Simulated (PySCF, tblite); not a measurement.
# CH₁₂Ge₃NP: geometry, infrared bands and NMR shifts

Wanted: the infrared bands and NMR shifts of CH₁₂Ge₃NP (`[PH2][GeH2][GeH2][CH2][NH][GeH3]`), by calculation.

Computed with tblite 0.8.0 and PySCF 2.14.0, with density-fitted response routines of our own, on a single molecule in the gas phase. Atoms are numbered from 0 throughout.

**1. The starting structure**

18 atoms, charge 0, multiplicity 1; geometry from: force field or distance geometry start.

Bonds of the start (Å): P0–Ge1 2.25, Ge1–Ge2 2.40, Ge2–C3 1.95, C3–N4 1.41, N4–Ge5 1.81, P0–H6 1.47, P0–H7 1.47, Ge1–H8 1.55, Ge1–H9 1.57, Ge2–H10 1.55, Ge2–H11 1.54, C3–H12 1.09, C3–H13 1.13, N4–H14 1.03, Ge5–H15 1.55, Ge5–H16 1.57, Ge5–H17 1.55.

**2. Optimising the geometry with GFN2-xTB**

The job: settings as JSON, then the geometry in Å.

```
{"job": {"kind": "relax", "xc": "GFN2-xTB", "basis": "xTB"}, "charge": 0, "multiplicity": 1}
P     -2.826300     1.327600    -1.065900
Ge    -2.166500    -0.324700     0.310500
Ge    -0.572900    -1.815300    -0.695200
C      1.182900    -0.990400    -0.881700
N      1.173100     0.282800    -0.266400
Ge     2.704500     1.250300    -0.307800
H     -4.275300     1.483600    -0.908800
H     -2.217000     2.571300    -0.574500
H     -1.496300     0.224600     1.593900
H     -3.382400    -1.203700     0.756300
H     -0.457400    -3.013700     0.284400
H     -1.059600    -2.331500    -2.064300
H      1.430700    -1.016500    -1.943300
H      1.903000    -1.678200    -0.352500
H      0.528600     0.439500     0.515300
H      3.671200     0.911500     0.858500
H      2.344600     2.768200    -0.168300
H      3.506400     1.120900    -1.631200
```

Run with:

```sh
> OMP_NUM_THREADS=1 python probes_run.py task.json out
```

This one command runs all jobs of the session in turn.

Output:

```text
step      E/eV     max force
  0    -528.78345    1.930
  1    -529.02333    1.350
  2    -529.28735    1.148
  3    -529.38728    0.944
  4    -529.48957    0.759
  5    -529.53755    0.437
  6    -529.56322    0.313
  7    -529.57713    0.251
  8    -529.58724    0.223
  9    -529.59750    0.231
 10    -529.60545    0.208
 11    -529.61188    0.177
 12    -529.61780    0.178
 13    -529.62320    0.171
 14    -529.62736    0.160
 15    -529.63033    0.139
 16    -529.63266    0.148
 17    -529.63491    0.138
 18    -529.63700    0.107
 19    -529.63860    0.113
 20    -529.63980    0.101
 21    -529.64097    0.085
 22    -529.64233    0.101
 23    -529.64384    0.103
 24    -529.64519    0.088
 25    -529.64618    0.077
 26    -529.64707    0.081
 27    -529.64827    0.100
 28    -529.65005    0.130
 29    -529.65237    0.153
 30    -529.65479    0.133
 31    -529.65700    0.108
 32    -529.65922    0.135
 33    -529.66194    0.195
 34    -529.66537    0.226
 35    -529.66937    0.185
 36    -529.67395    0.203
 37    -529.67894    0.223
 38    -529.68369    0.193
 39    -529.68767    0.176
 40    -529.69065    0.112
 41    -529.69287    0.110
 42    -529.69402    0.177
 43    -529.69655    0.152
 44    -529.69834    0.090
 45    -529.70043    0.091
 46    -529.70174    0.129
 47    -529.70426    0.151
 48    -529.70699    0.125
 49    -529.70897    0.068
 50    -529.70977    0.057
 51    -529.71051    0.060
 52    -529.71140    0.088
 53    -529.71243    0.085
 54    -529.71339    0.073
 55    -529.71423    0.060
 56    -529.71509    0.074
 57    -529.71615    0.105
 58    -529.71733    0.123
 59    -529.71858    0.094
 60    -529.71979    0.077
 61    -529.72119    0.108
 62    -529.72283    0.113
 63    -529.72477    0.140
 64    -529.72651    0.120
 65    -529.72786    0.108
 66    -529.72892    0.099
 67    -529.73014    0.096
 68    -529.73210    0.082
 69    -529.73314    0.085
 70    -529.73431    0.072
 71    -529.73520    0.067
 72    -529.73618    0.066
 73    -529.73714    0.077
 74    -529.73808    0.089
 75    -529.73891    0.081
 76    -529.73949    0.051
 77    -529.73989    0.046
 78    -529.74022    0.041
 79    -529.74063    0.060
 80    -529.74115    0.074
 81    -529.74183    0.075
 82    -529.74253    0.074
 83    -529.74308    0.051
 84    -529.74344    0.041
 85    -529.74375    0.040
 86    -529.74411    0.043
 87    -529.74451    0.047
 88    -529.74488    0.055
 89    -529.74520    0.044
 90    -529.74558    0.070
 91    -529.74621    0.081
 92    -529.74716    0.098
 93    -529.74818    0.074
 94    -529.74876    0.047
 95    -529.74907    0.064
 96    -529.74939    0.045
 97    -529.75009    0.049
 98    -529.75105    0.067
 99    -529.75249    0.088
100    -529.75375    0.094
101    -529.75456    0.062
102    -529.75495    0.052
103    -529.75530    0.052
104    -529.75584    0.065
105    -529.75674    0.105
106    -529.75770    0.093
107    -529.75840    0.042
108    -529.75863    0.038
109    -529.75880    0.040
110    -529.75914    0.057
111    -529.75966    0.081
112    -529.76036    0.082
113    -529.76101    0.051
114    -529.76147    0.043
115    -529.76188    0.055
116    -529.76233    0.054
117    -529.76303    0.049
118    -529.76345    0.055
119    -529.76400    0.046
120    -529.76451    0.056
121    -529.76513    0.054
122    -529.76571    0.042
123    -529.76610    0.033
124    -529.76632    0.034
125    -529.76649    0.032
126    -529.76673    0.037
127    -529.76712    0.049
128    -529.76762    0.051
129    -529.76805    0.035
130    -529.76829    0.026
131    -529.76842    0.024
132    -529.76857    0.032
133    -529.76880    0.040
134    -529.76917    0.048
135    -529.76961    0.063
136    -529.77014    0.061
137    -529.77078    0.061
138    -529.77155    0.077
139    -529.77246    0.082
140    -529.77352    0.084
141    -529.77469    0.086
142    -529.77589    0.086
143    -529.77717    0.111
144    -529.77862    0.122
145    -529.78007    0.105
146    -529.78113    0.083
147    -529.78132    0.097
148    -529.78243    0.059
149    -529.78293    0.052
150    -529.78369    0.066
151    -529.78446    0.054
152    -529.78525    0.061
153    -529.78593    0.069
154    -529.78655    0.066
155    -529.78717    0.057
156    -529.78771    0.056
157    -529.78811    0.042
158    -529.78838    0.034
159    -529.78858    0.043
160    -529.78880    0.040
161    -529.78904    0.036
162    -529.78931    0.047
163    -529.78958    0.041
164    -529.78981    0.037
165    -529.79004    0.037
166    -529.79028    0.038
167    -529.79053    0.041
168    -529.79075    0.031
169    -529.79093    0.026
170    -529.79107    0.023
171    -529.79122    0.029
172    -529.79140    0.034
173    -529.79167    0.054
174    -529.79211    0.077
175    -529.79276    0.085
176    -529.79350    0.068
177    -529.79421    0.065
178    -529.79477    0.070
179    -529.79540    0.073
180    -529.79619    0.075
181    -529.79745    0.080
182    -529.79816    0.059
183    -529.79909    0.085
184    -529.79967    0.045
185    -529.79990    0.105
186    -529.80038    0.045
187    -529.80069    0.029
188    -529.80110    0.028
189    -529.80131    0.039
190    -529.80158    0.044
191    -529.80191    0.055
192    -529.80231    0.057
193    -529.80264    0.058
194    -529.80290    0.050
195    -529.80318    0.040
196    -529.80343    0.037
197    -529.80359    0.030
198    -529.80376    0.031
199    -529.80402    0.043
200    -529.80432    0.042
201    -529.80464    0.054
202    -529.80499    0.047
203    -529.80550    0.079
204    -529.80596    0.085
205    -529.80671    0.073
206    -529.80716    0.053
207    -529.80743    0.035
208    -529.80766    0.030
209    -529.80787    0.034
210    -529.80804    0.042
211    -529.80824    0.033
212    -529.80846    0.021
213    -529.80860    0.023
214    -529.80873    0.025
215    -529.80886    0.028
216    -529.80899    0.030
217    -529.80913    0.042
218    -529.80925    0.032
219    -529.80932    0.017
220    -529.80935    0.019
221    -529.80939    0.016
222    -529.80947    0.020
223    -529.80951    0.020
224    -529.80957    0.018
225    -529.80962    0.019
226    -529.80967    0.017
227    -529.80973    0.015
228    -529.80978    0.014
229    -529.80982    0.012
230    -529.80985    0.012
231    -529.80987    0.007
```

Relaxation path: (not every step is listed)

| step | energy from step 0 (eV) | largest force (eV/Å) |
| --- | --- | --- |
| 0 | 0.0000 | 1.9296 |
| 1 | -0.2399 | 1.3497 |
| 2 | -0.5039 | 1.1478 |
| 3 | -0.6038 | 0.9442 |
| 4 | -0.7061 | 0.7589 |
| 5 | -0.7541 | 0.4366 |
| 6 | -0.7798 | 0.3129 |
| 7 | -0.7937 | 0.2506 |
| 8 | -0.8038 | 0.2228 |
| 29 | -0.8689 | 0.1530 |
| 50 | -0.9263 | 0.0567 |
| 71 | -0.9517 | 0.0668 |
| 92 | -0.9637 | 0.0979 |
| 113 | -0.9776 | 0.0509 |
| 134 | -0.9857 | 0.0484 |
| 155 | -1.0037 | 0.0573 |
| 176 | -1.0100 | 0.0684 |
| 197 | -1.0201 | 0.0305 |
| 218 | -1.0258 | 0.0320 |
| 226 | -1.0262 | 0.0169 |
| 227 | -1.0263 | 0.0153 |
| 228 | -1.0263 | 0.0138 |
| 229 | -1.0264 | 0.0124 |
| 230 | -1.0264 | 0.0122 |
| 231 | -1.0264 | 0.0067 |

Close pairs (by a distance rule), those that changed most:

| bond | before (Å) | after (Å) | change (Å) |
| --- | --- | --- | --- |
| P0–H7 | 1.470 | 1.387 | -0.082 |
| P0–H6 | 1.466 | 1.389 | -0.077 |
| Ge5–H16 | 1.566 | 1.494 | -0.072 |
| Ge5–H17 | 1.553 | 1.495 | -0.058 |
| P0–Ge1 | 2.249 | 2.303 | +0.054 |
| Ge1–H9 | 1.565 | 1.518 | -0.047 |
| C3–N4 | 1.414 | 1.460 | +0.046 |
| Ge5–H15 | 1.552 | 1.508 | -0.045 |

The end geometry stands in the next job.

**3. Infrared spectrum with GFN2-xTB**

The job: settings as JSON, then the geometry in Å.

```
{"job": {"kind": "ir", "xc": "GFN2-xTB", "basis": "xTB"}, "charge": 0, "multiplicity": 1}
P     -2.115385     1.528934    -1.345401
Ge    -2.324588    -0.381783    -0.076272
Ge    -0.592123    -2.014638    -0.382610
C      1.090952    -1.042819    -0.810159
N      1.169107     0.104023     0.089849
Ge     2.251316     1.498523    -0.349455
H     -2.930642     2.269163    -0.499005
H     -0.961449     1.922133    -0.682980
H     -2.496831    -0.097592     1.408739
H     -3.669703    -0.996210    -0.419791
H     -0.343544    -2.788064     0.896240
H     -0.878061    -3.094952    -1.402755
H      1.040845    -0.660984    -1.833010
H      1.974251    -1.690477    -0.752485
H      1.255573    -0.211254     1.048831
H      3.709251     1.152928    -0.516707
H      2.084500     2.505663     0.741170
H      1.727772     2.003724    -1.655374
```

Output:

```text
mode    cm-1     km/mol
  1       9.2      0.50
  2      30.2      0.03
  3      56.6      1.96
  4      78.5      0.83
  5      94.1      1.97
  6     109.8      6.52
  7     134.1      6.18
  8     162.5      0.92
  9     196.9      3.06
 10     243.5      1.78
 11     279.2     33.23
 12     341.4     12.08
 13     368.1      5.26
 14     483.2     65.50
 15     521.8     40.00
 16     549.2     93.63
 17     551.0    272.41
 18     569.6    437.96
 19     584.4    137.83
 20     598.0     34.80
 21     635.8    134.79
 22     693.7    193.45
 23     716.1     19.06
 24     742.2     90.40
 25     767.9    334.66
 26     797.8     44.99
 27     811.6    237.63
 28     835.8    181.27
 29     853.9     67.57
 30     862.8    329.07
 31    1062.0     35.14
 32    1115.0     61.04
 33    1121.6     18.33
 34    1220.6     17.78
 35    1326.0     31.68
 36    1457.9      2.28
 37    1798.3    331.74
 38    1851.5    395.64
 39    1883.2    372.61
 40    1916.5    304.80
 41    1930.0    730.21
 42    2021.3    363.18
 43    2074.7    456.53
 44    2257.1     93.88
 45    2320.8    157.99
 46    2855.4     70.26
 47    2936.0     34.95
 48    3366.0      4.41
```

The strongest bands and the atoms that carry them (share of the mass-weighted mode):

| cm⁻¹ | km/mol | atoms |
| --- | --- | --- |
| 570 | 438.0 | H9 37 %, N4 17 %, H15 11 % |
| 768 | 334.7 | H17 33 %, H16 32 %, H15 13 % |
| 1798 | 331.7 | H8 74 %, H9 22 % |
| 1852 | 395.6 | H10 53 %, H11 43 % |
| 1883 | 372.6 | H9 74 %, H8 20 % |
| 1930 | 730.2 | H11 51 %, H10 43 % |
| 2021 | 363.2 | H17 50 %, H16 37 %, H15 11 % |
| 2075 | 456.5 | H16 54 %, H17 44 % |

**4. Nuclear shieldings: PBE0/pcSseg-1**

Settings changed since step 3:

```diff
@@ -1,2 +1,2 @@
-{"job": {"kind": "ir", "xc": "GFN2-xTB", "basis": "xTB"}, "charge": 0, "multiplicity": 1}
+{"job": {"kind": "nmr", "xc": "PBE0", "basis": "pcSseg-1"}, "charge": 0, "multiplicity": 1}
 P     -2.115385     1.528934    -1.345401
```

Level: GIAO PBE0/pcSseg-1 NMR shielding, non-relativistic, gas phase.

Output:

```text
coarse grid: 68624 points
cycle   1  E = -6670.5808532509  dE = -1.719e+00  |g| = 1.457e+00  |ddm| = 4.056e+00
cycle   2  E = -6670.5054947743  dE =  7.536e-02  |g| = 1.478e+00  |ddm| = 1.397e+00
cycle   3  E = -6670.7019944137  dE = -1.965e-01  |g| = 2.150e-01  |ddm| = 9.965e-01
cycle   4  E = -6670.7098261705  dE = -7.832e-03  |g| = 9.436e-02  |ddm| = 2.511e-01
cycle   5  E = -6670.7115943194  dE = -1.768e-03  |g| = 9.966e-03  |ddm| = 8.774e-02
cycle   6  E = -6670.7116174238  dE = -2.310e-05  |g| = 3.507e-03  |ddm| = 1.627e-02
cycle   7  E = -6670.7116206944  dE = -3.271e-06  |g| = 9.147e-04  |ddm| = 4.373e-03
final grid: 137704 points
cycle   8  E = -6670.7115530055  dE = -1.535e-07  |g| = 1.063e-03  |ddm| = 3.460e-03
cycle   9  E = -6670.7115529384  dE =  6.709e-08  |g| = 1.297e-03  |ddm| = 1.552e-03
cycle  10  E = -6670.7115531492  dE = -2.108e-07  |g| = 7.117e-05  |ddm| = 8.111e-04
cycle  11  E = -6670.7115531502  dE = -1.070e-09  |g| = 2.294e-05  |ddm| = 8.731e-05
cycle  12  E = -6670.7115531503  dE = -1.019e-10  |g| = 5.822e-06  |ddm| = 2.132e-05
converged SCF energy = -6670.7115531503

GIAO shielding tensors (ppm)
atom      isotropic    diamagn.    paramagn.     s11        s22        s33       span
  0 P      624.555     966.954    -342.399    560.149    611.235    702.282    142.133
  1 Ge    1605.215    2756.010   -1150.795   1529.027   1576.309   1710.310    181.283
  2 Ge    1544.012    2755.132   -1211.119   1424.874   1534.465   1672.699    247.826
  3 C      149.203     247.221     -98.018    119.355    141.187    187.069     67.714
  4 N      250.076     324.858     -74.782    217.740    250.335    282.153     64.413
  5 Ge    1465.355    2756.259   -1290.905   1331.272   1404.134   1660.658    329.386
  6 H       30.218      29.797       0.421     24.012     26.772     39.871     15.859
  7 H       29.883      31.288      -1.405     21.679     28.636     39.332     17.653
  8 H       27.379      29.932      -2.554     20.518     22.030     39.588     19.069
  9 H       27.976      29.261      -1.285     20.880     22.403     40.644     19.764
 10 H       27.774      29.743      -1.969     21.432     22.356     39.535     18.103
 11 H       27.542      29.043      -1.501     20.375     21.763     40.489     20.114
 12 H       29.174      31.250      -2.076     24.687     29.803     33.032      8.345
 13 H       28.430      29.421      -0.991     21.612     27.986     35.692     14.081
 14 H       32.216      35.624      -3.408     22.831     32.663     41.154     18.324
 15 H       27.164      28.248      -1.084     20.051     21.918     39.524     19.474
 16 H       27.446      29.294      -1.849     20.397     23.137     38.803     18.406
 17 H       27.533      29.497      -1.963     20.040     25.268     37.292     17.252
```

Wall time 2 min (1 thread of Arm Neoverse N1, shared host); peak memory 1.1 GiB.

The references, computed at this level on geometries of the same kind, shield at (ppm): 1H TMS 31.72, 13C TMS 186.9, 15N NH3 267.7, 31P H3PO4 318.4, 73Ge GeMe4 1331. Their shielding less the atom's gives the shift. The references are single molecules in the gas phase, so shifts against H2O, NH3, PH3, H3PO4 or CFCl3 are not on the usual liquid scales and can be off by tens of ppm. Atoms listed in one row are averaged.

| atoms | environment | σ (ppm) | δ (ppm) |
| --- | --- | --- | --- |
| C3 | sp3 CH2 bonded to Ge and N | 149.2 | 37.7 |
| H15, H16, H17 | hydrogen on a germanium bonded to N | 27.38 | 4.34 |
| H10, H11 | hydrogen on a germanium bonded to C, Ge | 27.66 | 4.06 |
| H8, H9 | hydrogen on a germanium bonded to Ge, P | 27.68 | 4.04 |
| H12, H13 | hydrogen on an sp3 CH2 bonded to Ge and N | 28.80 | 2.92 |
| H6, H7 | hydrogen on a phosphorus bonded to Ge | 30.05 | 1.67 |
| H14 | hydrogen on a nitrogen bonded to C, Ge | 32.22 | -0.50 |
| P0 | phosphorus bonded to Ge, 2 H | 624.6 | -306.2 |
| Ge5 | germanium bonded to N, 3 H | 1465 | -134 |
| Ge2 | germanium bonded to C, Ge, 2 H | 1544 | -213 |
| Ge1 | germanium bonded to Ge, P, 2 H | 1605 | -274 |
| N4 | nitrogen bonded to C, Ge, H | 250.1 | 17.7 |

Charges from the same density, by scheme (e):

| atoms | Mulliken | IAO | Hirshfeld | ESP fit |
| --- | --- | --- | --- | --- |
| P0 | -0.08 | -0.07 | -0.02 | -0.32 |
| Ge1 | -0.09 | 0.20 | 0.18 | 0.22 |
| Ge2 | 0.18 | 0.37 | 0.23 | 0.09 |
| C3 | -0.26 | -0.37 | -0.11 | -0.01 |
| N4 | -0.74 | -0.64 | -0.24 | -0.59 |
| Ge5 | 0.41 | 0.61 | 0.35 | 0.31 |

Mayer bond orders: P0–Ge1 1.02, Ge1–Ge2 0.91, Ge2–C3 0.92, C3–N4 0.93, N4–Ge5 0.87.

**5. Outcome**

```
                                                              quantity                                    value
                             strongest single infrared mode (GFN2-xTB)                    1930 cm⁻¹, 730 km/mol
                                          zero-point energy (GFN2-xTB)                            68.9 kcal/mol
                                13C shifts against TMS (PBE0/pcSseg-1)                                 37.7 ppm
1H shifts against TMS (PBE0/pcSseg-1, means over atoms taken as alike)  4.34, 4.06, 4.04, 2.92, 1.67, -0.50 ppm
                              31P shifts against H3PO4 (PBE0/pcSseg-1)                               -306.2 ppm
                             73Ge shifts against GeMe4 (PBE0/pcSseg-1)                     -134, -213, -274 ppm
                                15N shifts against NH3 (PBE0/pcSseg-1)                                 17.7 ppm
```

In words: Relaxing lowered the energy by 1.026 eV in 231 steps; the close pair that moved most is P0–H7, from 1.470 to 1.387 Å. All 48 modes are real, so the xTB geometry is a minimum. The strongest single mode, at 1930 cm⁻¹, moves mainly H11 and H10. Unscaled tight-binding wavenumbers are off by several per cent, some by more. Its intensities can rank the bands wrongly. At PBE0/pcSseg-1: The widest tensor belongs to Ge5: span 329 ppm, with a paramagnetic part of -1291 ppm. Spin-orbit coupling is left out, which matters for shieldings and couplings at and beside the heavy atoms.
